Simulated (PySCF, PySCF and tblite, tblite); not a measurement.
# C8H10: conformers and averaged spectra, part 3 of 3

PySCF and tblite. Atoms count from 0.

## 14. Single-point energy, conformer 1: PBE0/def2-TZVP in acetone

The job: settings as JSON, then the geometry in Å.

```
{"job": {"xc": "PBE0", "basis": "def2-TZVP", "solvent": "acetone", "kind": "sp"}, "charge": 0, "multiplicity": 1}
C     -2.406432    -0.017503     0.736807
C     -1.668293     0.317390    -0.556845
C     -0.179332     0.129072    -0.437654
C      0.643803     1.172395     0.002017
C      2.015714     0.986306     0.160738
C      2.590711    -0.252767    -0.118120
C      1.783095    -1.301061    -0.556968
C      0.411809    -1.109325    -0.713981
H     -2.230222    -1.063519     1.031682
H     -2.059595     0.619861     1.564843
H     -3.492483     0.127204     0.627248
H     -2.051973    -0.314994    -1.374006
H     -1.882833     1.359663    -0.843968
H      0.200177     2.148648     0.219485
H      2.640735     1.815753     0.501142
H      3.666624    -0.400173     0.002839
H      2.224803    -2.274984    -0.782597
H     -0.215067    -1.935646    -1.062309
```

The program printed:

```text
coarse grid: 14888 points
cycle   1  E = -310.5821509306  dE =  1.043e+00  |g| = 4.103e-01  |ddm| = 3.343e+00
cycle   2  E = -310.5832955899  dE = -1.145e-03  |g| = 4.146e-01  |ddm| = 6.878e-01
cycle   3  E = -310.6289424391  dE = -4.565e-02  |g| = 2.497e-02  |ddm| = 3.435e-01
cycle   4  E = -310.6290649236  dE = -1.225e-04  |g| = 1.133e-02  |ddm| = 3.313e-02
cycle   5  E = -310.6290903080  dE = -2.538e-05  |g| = 4.546e-03  |ddm| = 1.068e-02
cycle   6  E = -310.6290950570  dE = -4.749e-06  |g| = 8.184e-04  |ddm| = 3.230e-03
final grid: 143384 points
cycle   7  E = -310.6088363789  dE = -8.016e-05  |g| = 7.895e-03  |ddm| = 1.482e-01
cycle   8  E = -310.6088355345  dE =  8.444e-07  |g| = 8.014e-03  |ddm| = 1.292e-02
cycle   9  E = -310.6088521574  dE = -1.662e-05  |g| = 5.930e-04  |ddm| = 5.905e-03
cycle  10  E = -310.6088522109  dE = -5.352e-08  |g| = 3.489e-04  |ddm| = 6.904e-04
cycle  11  E = -310.6088522430  dE = -3.206e-08  |g| = 7.868e-05  |ddm| = 2.993e-04
cycle  12  E = -310.6088522446  dE = -1.550e-09  |g| = 2.142e-05  |ddm| = 9.170e-05
cycle  13  E = -310.6088522447  dE = -1.104e-10  |g| = 3.696e-06  |ddm| = 1.801e-05
converged SCF energy = -310.6088522447
```

Run time: 30 s. Hardware: 1 thread of Arm Neoverse V1, shared host; peak memory 1.1 GiB.

This run: HOMO -7.00 eV, LUMO -0.22 eV; dipole 0.58 D.

## 15. Boltzmann average: properties at PBE0/pcSseg-1 in acetone

The job: settings as JSON, then the geometry in Å.

```
{"job": {"study": "conf", "smiles": "CCc1ccccc1", "search": {"seed": 5572, "n_embed": 90, "ff_keep": 14, "window": 4.0, "nmax": 5, "temps": [220, 260, 298.15, 340, 380], "t_ref": 298.15, "order": 0.002, "geom": true}, "level": {"nmr": {"xc": "PBE0", "basis": "pcSseg-1", "solvent": "acetone"}, "sp": {"xc": "PBE0", "basis": "def2-TZVP", "solvent": "acetone"}}, "kind": "conf"}, "charge": 0, "multiplicity": 1}
C     -2.406432    -0.017503     0.736807
C     -1.668293     0.317390    -0.556845
C     -0.179332     0.129072    -0.437654
C      0.643803     1.172395     0.002017
C      2.015714     0.986306     0.160738
C      2.590711    -0.252767    -0.118120
C      1.783095    -1.301061    -0.556968
C      0.411809    -1.109325    -0.713981
H     -2.230222    -1.063519     1.031682
H     -2.059595     0.619861     1.564843
H     -3.492483     0.127204     0.627248
H     -2.051973    -0.314994    -1.374006
H     -1.882833     1.359663    -0.843968
H      0.200177     2.148648     0.219485
H      2.640735     1.815753     0.501142
H      3.666624    -0.400173     0.002839
H      2.224803    -2.274984    -0.782597
H     -0.215067    -1.935646    -1.062309
```

The program printed:

```text
conformer  sym    E(xTB)   E(DFT)   G(298.15 K)  weight  dipole/D
    1     Cs      0.000    0.000    0.000   1.0000    0.580

mean shielding (ppm) by class
class atoms           220 K      260 K   298.15 K      340 K      380 K
  0 C  0             163.55     163.55     163.55     163.55     163.55
  1 C  1            151.673    151.673    151.673    151.673    151.673
  2 C  2             32.354     32.354     32.354     32.354     32.354
  3 C  3,7           49.979     49.979     49.979     49.979     49.979
  4 C  4,6           49.996     49.996     49.996     49.996     49.996
  5 C  5             53.053     53.053     53.053     53.053     53.053
  6 H  8,9,10        30.085     30.085     30.085     30.085     30.085
  7 H  11,12         28.681     28.681     28.681     28.681     28.681
  8 H  13,17         23.712     23.712     23.712     23.712     23.712
  9 H  14,16         23.632     23.632     23.632     23.632     23.632
 10 H  15            23.753     23.753     23.753     23.753     23.753
```

Wall time 56 s (1 thread of Arm Neoverse V1, shared host). This counts the runs that the step sums up.

Against the first level, at 298 K (shifts, ppm; largest changes first):

```tsv
atoms	PBE0/pcSseg-1	PBE0/pcSseg-1 in acetone	change
C2	150.6	153.1	+2.5
C3, C7	133.9	135.5	+1.5
C4, C6	134.2	135.4	+1.3
C5	131.3	132.4	+1.1
C0	21.3	21.9	+0.5
H13, H17	7.30	7.53	+0.22
C1	33.5	33.8	+0.2
H14, H16	7.42	7.61	+0.19
H15	7.31	7.49	+0.18
H11, H12	2.47	2.56	+0.09
```

Weights: from PBE0/def2-TZVP energies 1: 100 %; from PBE0/def2-TZVP in acetone energies 1: 100 % (with a dispersion term where the level has one and the same thermal terms, so they don't follow from the SCF energies alone). Times: 48 s and 56 s.

## 16. Shieldings, conformer 1: PBE0/pcSseg-1 in water

Changed since step 14:

```diff
@@ -1,2 +1,2 @@
-{"job": {"xc": "PBE0", "basis": "def2-TZVP", "solvent": "acetone", "kind": "sp"}, "charge": 0, "multiplicity": 1}
+{"job": {"xc": "PBE0", "basis": "pcSseg-1", "solvent": "water", "kind": "nmr", "pop": false}, "charge": 0, "multiplicity": 1}
 C     -2.406432    -0.017503     0.736807
```

The program printed:

```text
coarse grid: 14888 points
cycle   1  E = -310.3743760272  dE =  1.057e+00  |g| = 3.703e-01  |ddm| = 3.938e+00
cycle   2  E = -310.3796122766  dE = -5.236e-03  |g| = 3.622e-01  |ddm| = 8.077e-01
cycle   3  E = -310.4146973374  dE = -3.509e-02  |g| = 2.143e-02  |ddm| = 3.392e-01
cycle   4  E = -310.4147684446  dE = -7.111e-05  |g| = 1.291e-02  |ddm| = 2.927e-02
cycle   5  E = -310.4148081953  dE = -3.975e-05  |g| = 3.467e-03  |ddm| = 1.342e-02
cycle   6  E = -310.4148109781  dE = -2.783e-06  |g| = 6.878e-04  |ddm| = 3.080e-03
final grid: 143384 points
cycle   7  E = -310.4634434750  dE = -3.893e-05  |g| = 7.593e-03  |ddm| = 4.809e-02
cycle   8  E = -310.4634436837  dE = -2.088e-07  |g| = 7.694e-03  |ddm| = 1.477e-02
cycle   9  E = -310.4634592841  dE = -1.560e-05  |g| = 3.636e-04  |ddm| = 6.876e-03
cycle  10  E = -310.4634593110  dE = -2.690e-08  |g| = 1.620e-04  |ddm| = 4.524e-04
cycle  11  E = -310.4634593174  dE = -6.372e-09  |g| = 3.536e-05  |ddm| = 1.637e-04
cycle  12  E = -310.4634593176  dE = -2.365e-10  |g| = 1.802e-05  |ddm| = 4.539e-05
converged SCF energy = -310.4634593176

GIAO shielding tensors (ppm)
atom      isotropic    diamagn.    paramagn.     s11        s22        s33       span
  0 C      163.574     246.598     -83.025    152.493    153.222    185.006     32.513
  1 C      151.732     244.978     -93.245    137.512    145.593    172.093     34.581
  2 C       32.258     260.907    -228.649    -65.132    -12.503    174.407    239.539
  3 C       49.947     251.504    -201.557    -55.852     40.791    164.902    220.754
  4 C       49.968     253.996    -204.028    -61.188     35.579    175.515    236.703
  5 C       53.040     254.174    -201.134    -56.711     37.723    178.107    234.818
  6 C       49.972     254.001    -204.029    -61.188     35.585    175.518    236.707
  7 C       49.929     251.440    -201.512    -55.912     40.735    164.963    220.875
  8 H       30.206      29.765       0.441     25.748     29.575     35.293      9.545
  9 H       30.206      29.785       0.421     25.756     29.571     35.292      9.537
 10 H       29.837      27.212       2.625     26.010     26.060     37.440     11.429
 11 H       28.670      30.261      -1.592     24.493     27.789     33.727      9.234
 12 H       28.674      30.281      -1.608     24.487     27.801     33.733      9.246
 13 H       23.694      32.738      -9.044     20.016     22.767     28.300      8.284
 14 H       23.616      29.937      -6.321     20.188     24.197     26.463      6.275
 15 H       23.738      29.292      -5.554     20.419     24.614     26.181      5.762
 16 H       23.616      29.876      -6.260     20.187     24.197     26.464      6.277
 17 H       23.693      32.695      -9.002     20.015     22.757     28.305      8.290
```

Run time: 26 s. Hardware: 1 thread of Arm Neoverse V1, shared host; peak memory 1.1 GiB.

Key values: HOMO -7.09 eV, LUMO -0.24 eV; dipole 0.59 D.

## 17. Single-point energy, conformer 1: PBE0/def2-TZVP in water

Changed since step 16:

```diff
@@ -1,2 +1,2 @@
-{"job": {"xc": "PBE0", "basis": "pcSseg-1", "solvent": "water", "kind": "nmr", "pop": false}, "charge": 0, "multiplicity": 1}
+{"job": {"xc": "PBE0", "basis": "def2-TZVP", "solvent": "water", "kind": "sp"}, "charge": 0, "multiplicity": 1}
 C     -2.406432    -0.017503     0.736807
```

The program printed:

```text
coarse grid: 14888 points
cycle   1  E = -310.5827108167  dE =  1.043e+00  |g| = 4.094e-01  |ddm| = 3.343e+00
cycle   2  E = -310.5842569802  dE = -1.546e-03  |g| = 4.118e-01  |ddm| = 6.899e-01
cycle   3  E = -310.6292969574  dE = -4.504e-02  |g| = 2.486e-02  |ddm| = 3.390e-01
cycle   4  E = -310.6294196364  dE = -1.227e-04  |g| = 1.110e-02  |ddm| = 3.381e-02
cycle   5  E = -310.6294443620  dE = -2.473e-05  |g| = 4.312e-03  |ddm| = 1.046e-02
cycle   6  E = -310.6294486167  dE = -4.255e-06  |g| = 7.308e-04  |ddm| = 3.055e-03
final grid: 143384 points
cycle   7  E = -310.6091851746  dE = -8.029e-05  |g| = 7.857e-03  |ddm| = 1.485e-01
cycle   8  E = -310.6091846283  dE =  5.463e-07  |g| = 7.903e-03  |ddm| = 1.288e-02
cycle   9  E = -310.6092008284  dE = -1.620e-05  |g| = 5.065e-04  |ddm| = 5.836e-03
cycle  10  E = -310.6092008704  dE = -4.201e-08  |g| = 2.685e-04  |ddm| = 6.273e-04
cycle  11  E = -310.6092008881  dE = -1.767e-08  |g| = 8.597e-05  |ddm| = 2.535e-04
cycle  12  E = -310.6092008900  dE = -1.909e-09  |g| = 2.017e-05  |ddm| = 8.930e-05
cycle  13  E = -310.6092008901  dE = -9.788e-11  |g| = 3.614e-06  |ddm| = 1.783e-05
converged SCF energy = -310.6092008901
```

Run time: 30 s. Hardware: 1 thread of Arm Neoverse V1, shared host; peak memory 1.1 GiB.

This run: HOMO -7.01 eV, LUMO -0.23 eV; dipole 0.60 D.

## 18. Boltzmann average: properties at PBE0/pcSseg-1 in water

Changed since step 15:

```diff
@@ -1,2 +1,2 @@
-{"job": {"study": "conf", "smiles": "CCc1ccccc1", "search": {"seed": 5572, "n_embed": 90, "ff_keep": 14, "window": 4.0, "nmax": 5, "temps": [220, 260, 298.15, 340, 380], "t_ref": 298.15, "order": 0.002, "geom": true}, "level": {"nmr": {"xc": "PBE0", "basis": "pcSseg-1", "solvent": "acetone"}, "sp": {"xc": "PBE0", "basis": "def2-TZVP", "solvent": "acetone"}}, "kind": "conf"}, "charge": 0, "multiplicity": 1}
+{"job": {"study": "conf", "smiles": "CCc1ccccc1", "search": {"seed": 5572, "n_embed": 90, "ff_keep": 14, "window": 4.0, "nmax": 5, "temps": [220, 260, 298.15, 340, 380], "t_ref": 298.15, "order": 0.002, "geom": true}, "level": {"nmr": {"xc": "PBE0", "basis": "pcSseg-1", "solvent": "water"}, "sp": {"xc": "PBE0", "basis": "def2-TZVP", "solvent": "water"}}, "kind": "conf"}, "charge": 0, "multiplicity": 1}
 C     -2.406432    -0.017503     0.736807
```

The program printed:

```text
conformer  sym    E(xTB)   E(DFT)   G(298.15 K)  weight  dipole/D
    1     Cs      0.000    0.000    0.000   1.0000    0.595

mean shielding (ppm) by class
class atoms           220 K      260 K   298.15 K      340 K      380 K
  0 C  0            163.573    163.573    163.573    163.573    163.573
  1 C  1            151.732    151.732    151.732    151.732    151.732
  2 C  2             32.258     32.258     32.258     32.258     32.258
  3 C  3,7           49.938     49.938     49.938     49.938     49.938
  4 C  4,6            49.97      49.97      49.97      49.97      49.97
  5 C  5              53.04      53.04      53.04      53.04      53.04
  6 H  8,9,10        30.083     30.083     30.083     30.083     30.083
  7 H  11,12         28.672     28.672     28.672     28.672     28.672
  8 H  13,17         23.693     23.693     23.693     23.693     23.693
  9 H  14,16         23.616     23.616     23.616     23.616     23.616
 10 H  15            23.738     23.738     23.738     23.738     23.738
```

Run time: 56 s. Hardware: 1 thread of Arm Neoverse V1, shared host. This counts the runs that the step sums up.

Against the first level, at 298 K (shifts, ppm; largest changes first):

```tsv
atoms	PBE0/pcSseg-1	PBE0/pcSseg-1 in water	change
C2	150.6	153.2	+2.7
C3, C7	133.9	135.6	+1.6
C4, C6	134.2	135.5	+1.4
C5	131.3	132.5	+1.1
C0	21.3	21.9	+0.6
H13, H17	7.30	7.55	+0.24
C1	33.5	33.8	+0.2
H14, H16	7.42	7.62	+0.21
H15	7.31	7.50	+0.19
H11, H12	2.47	2.57	+0.10
```

Weights: from PBE0/def2-TZVP energies 1: 100 %; from PBE0/def2-TZVP in water energies 1: 100 % (with a dispersion term where the level has one and the same thermal terms, so they don't follow from the SCF energies alone). Times: 48 s and 56 s.

## 19. Summary of results

The summary covers parts 1 to 3.

| quantity | value |
| --- | --- |
| conformers | 1; the first in weight is no. 1 (Cs), 100 % at 298 K |
| root-mean-square dipole | 0.38 D |
| averaged 13C shifts (PBE0/pcSseg-1) | 150.6, 134.2, 133.9, 131.3, 33.5, 21.3 ppm |
| averaged 1H shifts (PBE0/pcSseg-1) | 7.42, 7.31, 7.30, 2.47, 1.14 ppm |

In words: The search found one conformer in the window, so the averages are its own values. Between PBE0/pcSseg-1 and PBE0/pcSseg-1 in cyclohexane, C2 changes most, by 1.0 ppm. Going from PBE0/pcSseg-1 to PBE0/pcSseg-1 in chloroform moves C2 most, by 1.9 ppm. Between PBE0/pcSseg-1 and PBE0/pcSseg-1 in acetone, C2 changes most, by 2.5 ppm. Going from PBE0/pcSseg-1 to PBE0/pcSseg-1 in water moves C2 most, by 2.7 ppm.
